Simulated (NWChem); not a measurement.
## Correlation energy of pyrazole (C3H4N2)

```
C
N 1 1.3529
H 2 1.0118 1 127.16
N 2 1.3280 3 119.26 1 180.00
C 4 1.3255 2 104.60 3 180.00
C 1 1.3811 2 105.98 3 180.00
H 6 1.0871 1 127.42 2 180.00
H 1 1.0880 2 122.03 3 0.00
H 5 1.0897 4 119.83 2 180.00
```
Charge 0, spin multiplicity 1.

All runs are NWChem calculations. Structure: optimised with PBE0/def2-SVP, a minimum by its harmonic frequencies.

Basis set: STO-3G. Each correlation energy counts from its own Hartree-Fock reference.

The correlated methods keep 5 core orbitals frozen. No row is a measurement; the coupled-cluster row has its own basis-set and correlation limits.

Task: Order these methods by the correlation energy they give, lowest first: MP2, SCS-MP2, CR-CCSD[T], CCSD.

Result: CR-CCSD[T] (-343.9 mHa), CCSD (-337.7 mHa), SCS-MP2 (-294.0 mHa), MP2 (-288.2 mHa)
